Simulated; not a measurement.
**VH₂O (sextet): inputs that go wrong at distance V1–O2 = 1.976 Å**

1 input is run for VH₂O (sextet) as typed; the log has to tell whether the result can be used and what must change.

The runs use an electronic-structure code, Gaussian basis; the settings change from run to run.

30 further runs of the same task are left out: 11 for a known fault of the program, 15 that didn't finish, 4 set aside as unsound or not needed.

### Step 1. The geometry

The geometry derives from a PBE0/def2-TZVP stationary point (not a proven minimum). One bond is set to the value named and the two fragments are kept rigid.

4 atoms, charge 0, spin multiplicity 6.

Atoms are counted from 1 here; the program's logs count them from 0.

Bond lengths: V1–O2 1.976 Å, O2–H3 0.962 Å, O2–H4 0.962 Å. Angles: V1–O2–H3 125.8°, V1–O2–H4 125.8°, H3–O2–H4 108.4°.

### Step 2. Input 1

File in.yaml:

```yaml
crystal:
  periodic: [false, false, false]
  atoms:
    - {symbol: V, position_ang: [0.000000, 0.000000, 0.532683]}
    - {symbol: O, position_ang: [0.000000, 0.000000, -1.443317]}
    - {symbol: H, position_ang: [0.000000, 0.780254, -2.005818]}
    - {symbol: H, position_ang: [0.000000, -0.780254, -2.005818]}
basis:
  gaussian: {orbitals: STO-3G}
magnetization: {spin_polarized: false, initial_magnetization: 5}
correlation: {method: fic_mrcisd_q, electrons: all, diis_vectors: 4}
accuracy: high
scf: {lower_state_search: light}
```

Started as:

```sh
$ dft run in.yaml --threads 1 --pin off --events-out ev --progress --plain --max-ram 2393MiB
```

Log:

```text
Error: "diis_vectors" apply only to coupled cluster; leave them out
```

It took 0.03 s on 1 thread of Arm Neoverse V2, shared host.

Diagnosis: The run was refused. It says: «"diis_vectors" apply only to coupled cluster».

### Step 3. Summary

```csv
input,level,ended,cause,time
1,'fic_mrcisd_q'/STO-3G,refused,"diis_vectors" apply only to coupled cluster,0.03 s
```

1 refused.
